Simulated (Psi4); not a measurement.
# M06-2X/def2-SVP run of C4F6 (hexafluoro-1,3-butadiene)

Aim: the vertical ionisation energy of C4F6 (hexafluoro-1,3-butadiene) at M06-2X/def2-SVP, from 2 runs. 

The calculation is run with Psi4 1.11.

## (1) The system as given

C4F6: 10 atoms, total charge 0, spin state singlet. SMILES: `FC(F)=C(F)C(F)=C(F)F`. Geometry: relaxed at PBE0-D4/def2-TZVP. This is one conformer, not always the lowest.

Bond lengths: F1–C2 1.305 Å, C2–F3 1.305 Å, C2–C4 1.331 Å, C4–F5 1.337 Å, C4–C6 1.449 Å, C6–F7 1.337 Å, C6–C8 1.331 Å, C8–F9 1.305 Å, C8–F10 1.305 Å. Some angles: F1–C2–F3 112.3°, F1–C2–C4 123.7°, F3–C2–C4 124.0°, C2–C4–F5 118.1°, C2–C4–C6 125.1°, F5–C4–C6 116.8°, C4–C6–F7 116.8°, C4–C6–C8 125.1°, F7–C6–C8 118.1°, C6–C8–F9 124.0°.

## (2) A single-point energy at M06-2X/def2-SVP

The input, job.json:

```json
{
  "schema_name": "qcschema_input",
  "schema_version": 1,
  "molecule": {
    "schema_name": "qcschema_molecule",
    "schema_version": 2,
    "symbols": ["F", "C", "F", "C", "F", "C", "F", "C", "F", "F"],
    "geometry": [-3.88113841, 3.1422366, 2.60239854, -1.82965173, 1.80869467, 2.29951323, -0.41840426, 1.78754863, 4.32259733, -1.26167565, 0.58747806, 0.17636814, -2.81952807, 0.84393279, -1.79695947, 0.88794451, -1.0750274, -0.15431504, 1.62784788, -2.39874275, 1.86733287, 2.12117978, -1.42833059, -2.31670974, 1.64430739, -0.18816003, -4.39506833, 3.92915635, -3.07957328, -2.60513864],
    "molecular_charge": 0,
    "molecular_multiplicity": 1,
    "fix_symmetry": "c1"
  },
  "driver": "energy",
  "model": {
    "method": "m06-2x",
    "basis": "def2-SVP"
  },
  "keywords": {
    "puream": true,
    "e_convergence": 1e-09,
    "d_convergence": 1e-08,
    "scf_type": "pk",
    "dft_radial_points": 99,
    "dft_spherical_points": 590
  }
}
```

The run is started by

```console
$ psi4 --qcschema job.json -n 1 --memory 2200MB
```

stdout:

```text
[...]
  Running in c1 symmetry.
[...]
  Nuclear repulsion =  564.449321351638559
[...]
  Multiplicity = 1
[...]
  Nalpha       = 39
  Nbeta        = 39
[...]
    Number of basis functions: 140
[...]
   @RKS iter   1:  -750.45795524597440   -6.49399e-02   3.50586e-03 DIIS/ADIIS
[...]
   @RKS iter  12:  -750.55499503632018   -7.73070e-12   6.46761e-09 DIIS
[...]
    Orbital Energies [Eh]
    ---------------------
    Doubly Occupied:
       1A    -25.318152     2A    -25.318111     3A    -25.316019
       4A    -25.316018     5A    -25.289119     6A    -25.289115
       7A    -10.754648     8A    -10.754622     9A    -10.678025
      10A    -10.677613    11A     -1.450030    12A     -1.449099
      13A     -1.387348    14A     -1.384720    15A     -1.379082
      16A     -1.371728    17A     -0.947929    18A     -0.892232
      19A     -0.785960    20A     -0.753763    21A     -0.720467
      22A     -0.711031    23A     -0.690221    24A     -0.679356
      25A     -0.662935    26A     -0.657375    27A     -0.634323
      28A     -0.594380    29A     -0.581770    30A     -0.577927
      31A     -0.576954    32A     -0.573534    33A     -0.573039
      34A     -0.555094    35A     -0.549481    36A     -0.546174
[...]
  @RKS Final Energy:  -750.55499503632018
   => Energetics <=
    Nuclear Repulsion Energy =            564.4493213516385595
    One-Electron Energy =               -2161.4754081698301889
    Two-Electron Energy =                 886.9253224818452281
    DFT Exchange-Correlation Energy =     -40.4542306999736070
    Empirical Dispersion Energy =           0.0000000000000000
    VV10 Nonlocal Energy =                  0.0000000000000000
    Total Energy =                       -750.5549950363201788
[...]
 Multipole Moments:
 ------------------------------------------------------------------------------------
     Multipole            Electronic (a.u.)      Nuclear  (a.u.)        Total (a.u.)
 ------------------------------------------------------------------------------------
 L = 1.  Multiply by 2.5417464519 to convert [e a0] to [Debye]
 Dipole X            :          0.0929089           -0.0304044            0.0625046
 Dipole Y            :          0.1211986           -0.0396456            0.0815530
 Dipole Z            :         -0.0054787            0.0017932           -0.0036855
 Magnitude           :                                                    0.1028168
[...]
```

The result, in JSON:

```text
{
 "driver": "energy",
 "model": {
  "method": "m06-2x",
  "basis": "def2-SVP"
 },
 "success": true,
 "return_result": -750.5549950363202,
 "properties": {
  "calcinfo_nbasis": 140,
  "calcinfo_nmo": 140,
  "calcinfo_nalpha": 39,
  "calcinfo_nbeta": 39,
  "calcinfo_natom": 10,
  "nuclear_repulsion_energy": 564.4493213516386,
  "return_energy": -750.5549950363202,
  "scf_one_electron_energy": -2161.47540816983,
  "scf_two_electron_energy": 886.9253224818452,
  "scf_xc_energy": -40.45423069997361,
  "scf_dipole_moment": [0.06250456514041658, 0.08155297714718412, -0.0036855066291434646],
  "scf_total_energy": -750.5549950363202,
  "scf_iterations": 12
 }
}
```

It took 47 s on 1 thread of Intel Xeon 6975P-C (Granite Rapids), shared host; peak memory 1.1 GiB.

## (3) The doublet cation, same level

The input, calc.py:

```python
import psi4

psi4.set_memory(2200000000)
psi4.set_num_threads(1)
psi4.set_output_file('psi4.out', False)

geom = psi4.geometry("""
1 2
F     -2.053810     1.662800     1.377130
C     -0.968210     0.957120     1.216850
F     -0.221410     0.945930     2.287420
C     -0.667650     0.310880     0.093330
F     -1.492030     0.446590    -0.950910
C      0.469880    -0.568880    -0.081660
F      0.861420    -1.269360     0.988150
C      1.122480    -0.755840    -1.225950
F      0.870130    -0.099570    -2.325770
F      2.079220    -1.629640    -1.378580
symmetry c1
""")

options = {'basis': 'def2-SVP', 'reference': 'uks', 'puream': True, 'e_convergence': 1e-09, 'd_convergence': 1e-08, 'scf_type': 'pk', 'dft_radial_points': 99, 'dft_spherical_points': 590, 'maxiter': 100}
psi4.set_options(options)

e_tot, wfn = psi4.energy('M06-2X', molecule=geom, return_wfn=True)
psi4.oeprop(wfn, 'DIPOLE', 'MAYER_INDICES', 'MULLIKEN_CHARGES')
print(f'M06-2X energy: {e_tot:.10f} Eh')
```

The run is started by

```console
$ python calc.py
```

psi4.out, cut to the lines that bear on the results:

```text
[...]
  Running in c1 symmetry.
[...]
  Nuclear repulsion =  564.449320957718328
[...]
  Multiplicity = 2
[...]
  Nalpha       = 39
  Nbeta        = 38
[...]
    Number of basis functions: 140
[...]
   @UKS iter   1:  -750.11148803816536    2.81527e-01   3.44832e-03 ADIIS/DIIS
[...]
   @UKS iter  14:  -750.20154173592414   -3.41061e-12   3.06783e-09 DIIS
[...]
   @S^2 Observed:                7.664564516E-01
[...]
  @UKS Final Energy:  -750.20154173592414
   => Energetics <=
    Nuclear Repulsion Energy =            564.4493209577183279
    One-Electron Energy =               -2143.2588597720123289
    Two-Electron Energy =                 868.8298536478221195
    DFT Exchange-Correlation Energy =     -40.2218565694522781
    Empirical Dispersion Energy =           0.0000000000000000
    VV10 Nonlocal Energy =                  0.0000000000000000
    Total Energy =                       -750.2015417359241383
[...]
 Multipole Moments:
 ------------------------------------------------------------------------------------
     Multipole            Electronic (a.u.)      Nuclear  (a.u.)        Total (a.u.)
 ------------------------------------------------------------------------------------
 L = 1.  Multiply by 2.5417464519 to convert [e a0] to [Debye]
 Dipole X            :          0.1202007           -0.0304044            0.0897963
 Dipole Y            :          0.1568324           -0.0396456            0.1171868
 Dipole Z            :         -0.0070848            0.0017932           -0.0052916
 Magnitude           :                                                    0.1477299
[...]
  Mulliken Charges: (a.u.)
   Center  Symbol    Alpha    Beta     Spin     Total
       1     F     4.55103  4.50629  0.04474 -0.05732
       2     C     2.85107  2.58387  0.26719  0.56506
       3     F     4.55378  4.51272  0.04106 -0.06650
       4     C     2.96769  2.85039  0.11730  0.18192
       5     F     4.57643  4.54672  0.02971 -0.12316
       6     C     2.96770  2.85039  0.11730  0.18191
       7     F     4.57644  4.54672  0.02971 -0.12316
       8     C     2.85107  2.58388  0.26719  0.56506
       9     F     4.55378  4.51273  0.04106 -0.06651
      10     F     4.55102  4.50629  0.04474 -0.05731
[...]
```

On the terminal:

```text
M06-2X energy: -750.2015417359 Eh
```

It took 77 s on 1 thread of Intel Xeon 6975P-C (Granite Rapids), shared host; peak memory 1.1 GiB.

## (4) What came out

At M06-2X/def2-SVP:

| quantity | value |
| --- | --- |
| singlet C4F6: total energy | -750.55500 Eh |
| singlet C4F6: dipole moment | 0.26 D |
| singlet C4F6: HOMO energy | -8.35 eV |
| singlet C4F6: LUMO energy | -0.10 eV |
| singlet C4F6: HOMO–LUMO gap | 8.25 eV |
| doublet cation: total energy | -750.20154 Eh |
| doublet cation: HOMO energy (highest over α and β) | -15.36 eV |
| doublet cation: LUMO energy (lowest over α and β) | -10.85 eV |
| doublet cation: ⟨S²⟩ | 0.766 |
| vertical ionisation energy (to the doublet cation) | 9.618 eV |

What this shows: The vertical ionisation energy comes to 9.62 eV (928 kJ/mol). The negative HOMO energy of the first species, 8.35 eV, lies 1.26 eV below that difference.
